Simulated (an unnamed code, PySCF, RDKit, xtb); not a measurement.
# Which structure has the formula Si3NH6F?, part 3 of 3

Task: start from the formula Si3NH6F, draw up candidate structures, narrow them down in stages, and characterise the one that lies lowest at 298.15 K.

xtb, the unnamed code and PySCF; isolated molecules.

## Step 18: The cation at the same geometry (PBE0/def2-TZVPD)

Input file input.yaml:

```yaml
crystal:
  periodic: [false, false, false]
  atoms:
    - {symbol: F, position_ang: [-1.757554, 0.572365, 0.469185]}
    - {symbol: N, position_ang: [0.467430, 1.693085, -0.079885]}
    - {symbol: Si, position_ang: [-1.148867, 2.117641, 0.391623]}
    - {symbol: Si, position_ang: [1.669775, 2.962313, -0.339052]}
    - {symbol: Si, position_ang: [0.945929, -0.007629, -0.311786]}
    - {symbol: H, position_ang: [0.996042, 4.267228, -0.081371]}
    - {symbol: H, position_ang: [2.817208, 2.793613, 0.596491]}
    - {symbol: H, position_ang: [2.175388, 2.923562, -1.740179]}
    - {symbol: H, position_ang: [2.386340, 0.021747, -0.703706]}
    - {symbol: H, position_ang: [0.801471, -0.779393, 0.950700]}
    - {symbol: H, position_ang: [0.158296, -0.639047, -1.403364]}
basis:
  gaussian:
    orbitals: def2-TZVPD
total_charge: 1
magnetization:
  spin_polarized: true
  initial_magnetization: 1
hamiltonian:
  xc: {name: PBE0}
```

Started as:

```console
$ dft run input.yaml --threads 2 --pin off --max-ram 4350MiB --events-out events.jsonl --progress --plain --runs-dir runs
```

The log of the run (excerpt; [...] marks lines left out):

```text
Warning: RAYON_NUM_THREADS=2 ignored (pool sized by the plan → 2); use --threads N
Functional definition: PBE0
  name "PBE0"
[...]
1570 factors; their error is unknown
[...]
mean field -27918.71679294 eV, -1025.9939181545 hartree, gradient 1.4e-5 eV, S^2 0.756884; 3 other end points of the search recorded, 0 dependent functions left out
reference -27918.71683643 eV, -1025.9939197528 hartree; 32, 31 occupied and 228, 229 virtual orbitals, 1570 factors
Total energy: -27918.71683643 eV, -1025.9939197528 hartree
```

It took 20 s on 2 threads of Intel Xeon Gold 6455B (Sapphire Rapids), shared host; peak memory 1.1 GiB.

Difference from the parent: 9.53 eV.

## Step 19: The anion at the same geometry (PBE0/def2-TZVPD)

input.yaml, as its differences from that of step 18:

```diff
@@ -17,3 +17,7 @@
     orbitals: def2-TZVPD
-total_charge: 1
+hamiltonian:
+  xc: pbe0
+total_charge: -1
+scf:
+  lower_state_search: "off"
 magnetization:
@@ -21,3 +25 @@
   initial_magnetization: 1
-hamiltonian:
-  xc: {name: PBE0}
```

Started as:

```console
$ dft run input.yaml --threads 2 --pin off --max-ram 4350MiB --events-out events.jsonl --progress --plain --runs-dir runs
```

The log of the run (excerpt; [...] marks lines left out):

```text
Warning: RAYON_NUM_THREADS=2 ignored (pool sized by the plan → 2); use --threads N
Functional definition: PBE0
  name "PBE0"
[...]
1570 factors; their error is unknown
[...]
mean field -27928.41055755 eV, -1026.3501574335 hartree, gradient 9.2e-6 eV, S^2 0.760194; 0 other end points of the search recorded, 0 dependent functions left out
reference -27928.41060660 eV, -1026.3501592361 hartree; 33, 32 occupied and 227, 228 virtual orbitals, 1570 factors
Total energy: -27928.41060660 eV, -1026.3501592361 hartree
Checks for a lower state left out: stability, starts, cluster_reference, orbital_swaps, neighbouring_geometries, increment
```

Wall time 7.5 s (2 threads of Intel Xeon Gold 6455B (Sapphire Rapids), shared host); peak memory 0.98 GiB.

Parent less the species with the added electron: 0.16 eV.

## Step 20: The triplet at the same geometry (PBE0/def2-TZVPD)

Input file input.yaml:

```yaml
crystal:
  periodic: [false, false, false]
  atoms:
    - symbol: F
      position_ang: [-1.757554, 0.572365, 0.469185]
    - symbol: N
      position_ang: [0.467430, 1.693085, -0.079885]
    - symbol: Si
      position_ang: [-1.148867, 2.117641, 0.391623]
    - symbol: Si
      position_ang: [1.669775, 2.962313, -0.339052]
    - symbol: Si
      position_ang: [0.945929, -0.007629, -0.311786]
    - symbol: H
      position_ang: [0.996042, 4.267228, -0.081371]
    - symbol: H
      position_ang: [2.817208, 2.793613, 0.596491]
    - symbol: H
      position_ang: [2.175388, 2.923562, -1.740179]
    - symbol: H
      position_ang: [2.386340, 0.021747, -0.703706]
    - symbol: H
      position_ang: [0.801471, -0.779393, 0.950700]
    - symbol: H
      position_ang: [0.158296, -0.639047, -1.403364]
basis:
  gaussian: {orbitals: def2-TZVPD}
magnetization: {spin_polarized: true, initial_magnetization: 2}
hamiltonian: {xc: pbe0}
```

Started as:

```console
$ dft run input.yaml --threads 2 --pin off --max-ram 4350MiB --events-out events.jsonl --progress --plain --runs-dir runs
```

The log of the run (excerpt; [...] marks lines left out):

```text
Warning: RAYON_NUM_THREADS=2 ignored (pool sized by the plan → 2); use --threads N
Functional definition: PBE0
  name "PBE0"
[...]
1570 factors; their error is unknown
[...]
mean field -27925.35596582 eV, -1026.2379032579 hartree, gradient 6.0e-5 eV, S^2 2.002461; 0 other end points of the search recorded, 0 dependent functions left out
reference -27925.35600855 eV, -1026.2379048281 hartree; 33, 31 occupied and 227, 229 virtual orbitals, 1570 factors
Total energy: -27925.35600855 eV, -1026.2379048281 hartree
```

Run time: 9.6 s. Hardware: 2 threads of Intel Xeon Gold 6455B (Sapphire Rapids), shared host; peak memory 1.1 GiB.

It lies 2.89 eV above the singlet.

## Step 21: What came out

The summary covers parts 1 to 3.

| quantity | value |
| --- | --- |
| lowest structure found | [F][Si][N]([SiH3])[SiH3] ‡, singlet, Cs |
| next finalist | [F][SiH2][N]([SiH])[SiH3] ‡, singlet, 8.0 kcal/mol higher in G |
| share at equilibrium, among the finalists | 100.0 % |
| funnel | 95 starts, 88 minima at GFN2-xTB, 20 screening runs, 3 rescued, 5 relaxed, 3 ranked |
| harmonic wavenumbers, lowest and highest (PBE0-D3(BJ)/pcseg-1) | 94 and 2284 cm⁻¹ |
| rotational constants, same geometry | 0.1068, 0.06429, 0.0413 cm⁻¹ |
| dipole moment (PBE0/def2-TZVPD) | 1.41 D |
| HOMO energy (PBE0/def2-TZVPD) | -7.52 eV |
| LUMO energy (PBE0/def2-TZVPD) | -1.82 eV |
| HOMO–LUMO gap (PBE0/def2-TZVPD) | 5.70 eV |
| lowest excitation (TD-B3LYP/def2-SVPD) | 4.87 eV (f = 0.074) |
| strongest of the states computed, same level | 6.33 eV (f = 0.198) |
| lowest triplet excitation, same level, Tamm-Dancoff | 3.04 eV |
| vertical ionisation energy | 9.53 eV |
| vertical electron affinity | 0.16 eV |
| vertical triplet less singlet | +2.89 eV |

What this shows: `[F][Si][N]([SiH3])[SiH3]` ‡ comes out lowest. Among the finalists first place is clear (8.0 kcal/mol); structures outside the list aren't covered. r2SCAN-D4/def2-SVP, PBE0-D3(BJ)/pcseg-1, HF/def2-SVP and MP2/def2-SVP already put its bonding pattern lowest among the structures in one piece. 14 minima inside the window were never screened. Lowest found is not proven lowest: the search is finite, and each finalist counts with one conformer. Patterns outside the rules of the enumeration were met only by chance. The lowest isomer need not be the one that is made and kept in a bottle, which depends on barriers.

‡ marks the bonded skeleton alone, with all bonds drawn single: no Lewis structure was assigned that passes a check against the bond lengths.
